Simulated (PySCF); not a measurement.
**From one method to the next for RbF**

What do other methods print for RbF?

Program: PySCF 2.14.0. Level of theory: each script names its method and basis. These are calculated values, not measurements.

8 further runs of the same task are left out: 3 for a known fault of the program, 5 that didn't finish.

## (1) Starting geometry

RbF: 2 atoms, charge 0, spin multiplicity 1.

Bond lengths: Rb1–F2 2.861 Å.

## (2) Base script

Input file input.py:

```python
from pyscf import gto, dft

mol = gto.M(
    atom='Rb 0 0 0; F 0 0 2.861',
    basis='sbkjc',
    ecp={'Rb': 'sbkjc', 'F': 'sbkjc'},
    charge=0,
    spin=0,
    symmetry=True,
    verbose=3,
)
mf = dft.RKS(mol, xc='m062x')
mf.kernel()
mf.mulliken_pop()
mf.dip_moment()
print('orbital energies (hartree):', mf.mo_energy[..., max(0, mol.nelec[1]-3):mol.nelec[0]+3].round(4))
```

Command:

```
$ OMP_NUM_THREADS=1 python input.py
```

Log:

```text
converged SCF energy = -24.3591173483422
 ** Mulliken pop  **
pop of  0 Rb 5s           0.02673
pop of  0 Rb 6s           0.00213
pop of  0 Rb 5px          0.02498
pop of  0 Rb 5py          0.02498
pop of  0 Rb 5pz          0.01217
pop of  0 Rb 6px         -0.00151
pop of  0 Rb 6py         -0.00151
pop of  0 Rb 6pz          0.00455
pop of  1 F 2s            1.43833
pop of  1 F 3s            0.55209
pop of  1 F 2px           1.38495
pop of  1 F 2py           1.38495
pop of  1 F 2pz           1.36177
pop of  1 F 3px           0.59158
pop of  1 F 3py           0.59158
pop of  1 F 3pz           0.60223
 ** Mulliken atomic charges  **
charge of    0Rb =      0.90748
charge of    1F =     -0.90748
Dipole moment(X, Y, Z, Debye):  0.00000,  0.00000, -12.96429
orbital energies (hartree): [-0.2181 -0.2122 -0.2122 -0.0433  0.001   0.001 ]
```

Run time: 1.1 s. Hardware: 1 thread of AMD EPYC 7R13, shared host; peak memory 0.14 GiB.

Base result: E(SCF) = -24.359117 Eh, μ = 12.96 D.

The bond length is a typed value, not an optimised one.

## (3) Hse06

Variant 1 changes functional: m062x → hse06.

input.py: that of step 2 with these lines changed.

```diff
@@ -11,3 +11,3 @@
 )
-mf = dft.RKS(mol, xc='m062x')
+mf = dft.RKS(mol, xc='hse06')
 mf.kernel()
```

Command:

```
$ OMP_NUM_THREADS=1 python input.py
```

Log:

```text
converged SCF energy = -24.3233200746568
 ** Mulliken pop  **
pop of  0 Rb 5s           0.04168
pop of  0 Rb 6s           0.00757
pop of  0 Rb 5px          0.03474
pop of  0 Rb 5py          0.03474
pop of  0 Rb 5pz          0.00936
pop of  0 Rb 6px         -0.00029
pop of  0 Rb 6py         -0.00029
pop of  0 Rb 6pz          0.00910
pop of  1 F 2s            1.46087
pop of  1 F 3s            0.53087
pop of  1 F 2px           1.37837
pop of  1 F 2py           1.37837
pop of  1 F 2pz           1.34683
pop of  1 F 3px           0.58717
pop of  1 F 3py           0.58717
pop of  1 F 3pz           0.59372
 ** Mulliken atomic charges  **
charge of    0Rb =      0.86338
charge of    1F =     -0.86338
Dipole moment(X, Y, Z, Debye):  0.00000,  0.00000, -12.37284
orbital energies (hartree): [-0.1378 -0.1309 -0.1309 -0.0538 -0.004  -0.004 ]
```

It took 1.3 s on 1 thread of AMD EPYC 7R13, shared host.

Outcome: E(SCF) = -24.323320 Eh, μ = 12.37 D.

## (4) SCF alone

Variant 2 changes step after the SCF: analyze → none.

input.py: that of step 2 with these lines changed.

```diff
@@ -13,3 +13,2 @@
 mf.kernel()
-mf.mulliken_pop()
 mf.dip_moment()
```

Command:

```
$ OMP_NUM_THREADS=1 python input.py
```

Log:

```text
converged SCF energy = -24.3591173483422
Dipole moment(X, Y, Z, Debye):  0.00000,  0.00000, -12.96429
orbital energies (hartree): [-0.2181 -0.2122 -0.2122 -0.0433  0.001   0.001 ]
```

It took 0.97 s on 1 thread of AMD EPYC 7R13, shared host.

Result: E(SCF) = -24.359117 Eh (no change), μ = 12.96 D.

## (5) TDA

Variant 3 changes step after the SCF: analyze → tda; number of roots: none → 5.

input.py: that of step 2 with these lines changed.

```diff
@@ -1,2 +1,2 @@
-from pyscf import gto, dft
+from pyscf import gto, dft, tdscf
 
@@ -13,3 +13,6 @@
 mf.kernel()
-mf.mulliken_pop()
+td = tdscf.TDA(mf)
+td.nstates = 5
+td.kernel()
+td.analyze(verbose=3)
 mf.dip_moment()
```

Command:

```
$ OMP_NUM_THREADS=1 python input.py
```

Log:

```text
converged SCF energy = -24.3591173483422
Excitation energies (eV)
[2.9379259  2.9379259  3.23887475 4.12108279 4.20188055]

** Singlet excitation energies and oscillator strengths **
Excited State   1:  E1x      2.93793 eV    422.01 nm  f=0.0105
Excited State   2:  E1y      2.93793 eV    422.01 nm  f=0.0105
Excited State   3:   A1      3.23887 eV    382.80 nm  f=0.0362
Excited State   4:  ???      4.12108 eV    300.85 nm  f=0.0000
Excited State   5:  ???      4.20188 eV    295.07 nm  f=0.0000
Dipole moment(X, Y, Z, Debye):  0.00000,  0.00000, -12.96429
orbital energies (hartree): [-0.2181 -0.2122 -0.2122 -0.0433  0.001   0.001 ]
```

Wall time 2 s (1 thread of AMD EPYC 7R13, shared host); peak memory 0.21 GiB.

Outcome: E(SCF) = -24.359117 Eh (no change), μ = 12.96 D, excitations 2.94, 2.94, 3.24, 4.12, 4.20 eV.

Spectrum from the printed roots.

```
excitation energy (eV)  relative intensity
                  2.94                  58
                  3.24                 100
```

## (6) Stability test

Variant 4 changes step after the SCF: analyze → stability; point-group symmetry: on → off.

input.py: that of step 2 with these lines changed.

```diff
@@ -8,3 +8,2 @@
     spin=0,
-    symmetry=True,
     verbose=3,
@@ -13,3 +12,3 @@
 mf.kernel()
-mf.mulliken_pop()
+mf.stability(internal=True, external=True)
 mf.dip_moment()
```

Command:

```
$ OMP_NUM_THREADS=1 python input.py
```

Log:

```text
converged SCF energy = -24.3591173483422
<class 'pyscf.dft.rks.RKS'> wavefunction is stable in the internal stability analysis
<class 'pyscf.dft.rks.RKS'> wavefunction is stable in the real -> complex stability analysis
<class 'pyscf.dft.rks.RKS'> wavefunction is stable in the RHF/RKS -> UHF/UKS stability analysis
Dipole moment(X, Y, Z, Debye): -0.00000, -0.00000, -12.96429
orbital energies (hartree): [-0.2181 -0.2122 -0.2122 -0.0433  0.001   0.001 ]
```

Run time: 2.7 s. Hardware: 1 thread of AMD EPYC 7R13, shared host; peak memory 0.23 GiB.

Result: E(SCF) = -24.359117 Eh (no change), μ = 12.96 D, internal stable; real -> complex stable; RHF/RKS -> UHF/UKS stable.

## (7) MP2 (RHF)

Variant 5 changes step after the SCF: analyze → mp2; SCF type: RKS → RHF; functional: m062x → none (Hartree–Fock).

input.py: that of step 2 with these lines changed.

```diff
@@ -1,2 +1,2 @@
-from pyscf import gto, dft
+from pyscf import gto, scf, mp
 
@@ -11,5 +11,5 @@
 )
-mf = dft.RKS(mol, xc='m062x')
+mf = scf.RHF(mol)
 mf.kernel()
-mf.mulliken_pop()
+mp.MP2(mf).kernel()
 mf.dip_moment()
```

Command:

```
$ OMP_NUM_THREADS=1 python input.py
```

Log:

```text
converged SCF energy = -24.0153821164965
E(RMP2) = -24.1262684872991  E_corr = -0.110886370802564
E(SCS-RMP2) = -24.1219894482948  E_corr = -0.106607331798241
Dipole moment(X, Y, Z, Debye):  0.00000,  0.00000, -13.37095
orbital energies (hartree): [-0.3317 -0.3278 -0.3278 -0.0143  0.0234  0.0234]
```

Wall time 0.73 s (1 thread of AMD EPYC 7R13, shared host).

Result: E(SCF) = -24.015382 Eh, E(MP2) − E(SCF) = -0.11089 Eh, μ = 13.37 D (of the SCF density).

## (8) TDA

Variant 6 changes step after the SCF: analyze → tda; number of roots: none → 3.

input.py: that of step 2 with these lines changed.

```diff
@@ -1,2 +1,2 @@
-from pyscf import gto, dft
+from pyscf import gto, dft, tdscf
 
@@ -13,3 +13,6 @@
 mf.kernel()
-mf.mulliken_pop()
+td = tdscf.TDA(mf)
+td.nstates = 3
+td.kernel()
+td.analyze(verbose=3)
 mf.dip_moment()
```

Command:

```
$ OMP_NUM_THREADS=1 python input.py
```

Log:

```text
converged SCF energy = -24.3591173483422
Excitation energies (eV)
[2.9379259  2.9379259  3.23887475]

** Singlet excitation energies and oscillator strengths **
Excited State   1:  E1x      2.93793 eV    422.01 nm  f=0.0105
Excited State   2:  E1y      2.93793 eV    422.01 nm  f=0.0105
Excited State   3:   A1      3.23887 eV    382.80 nm  f=0.0362
Dipole moment(X, Y, Z, Debye):  0.00000,  0.00000, -12.96429
orbital energies (hartree): [-0.2181 -0.2122 -0.2122 -0.0433  0.001   0.001 ]
```

It took 1.9 s on 1 thread of AMD EPYC 7R13, shared host.

Result: E(SCF) = -24.359117 Eh (no change), μ = 12.96 D, excitations 2.94, 2.94, 3.24 eV.

The absorption lines that the run found.

excitation energy (eV) (relative intensity): 2.94 (58), 3.24 (100)

## (9) Comparison

```
           run  E(SCF) (hartree)  from base (eV)  SCF dipole (D)              after the SCF
          base        -24.359117               0           12.96                        n/a
         hse06        -24.323320  not comparable           12.37                        n/a
     SCF alone        -24.359117          0.0000           12.96                        n/a
           TDA        -24.359117          0.0000           12.96  lowest root found 2.94 eV
stability test        -24.359117          0.0000           12.96                     stable
     MP2 (RHF)        -24.015382  not comparable           13.37  MP2 correlation -3.017 eV
           TDA        -24.359117          0.0000           12.96  lowest root found 2.94 eV
```

Wall time on 1 thread of AMD EPYC 7R13, shared host, start-up included: base 1.1 s; hse06 1.3 s; SCF alone 0.97 s; TDA 2 s; stability test 2.7 s; MP2 (RHF) 0.73 s; TDA 1.9 s.

In words: A lower total energy from another functional means nothing by itself.
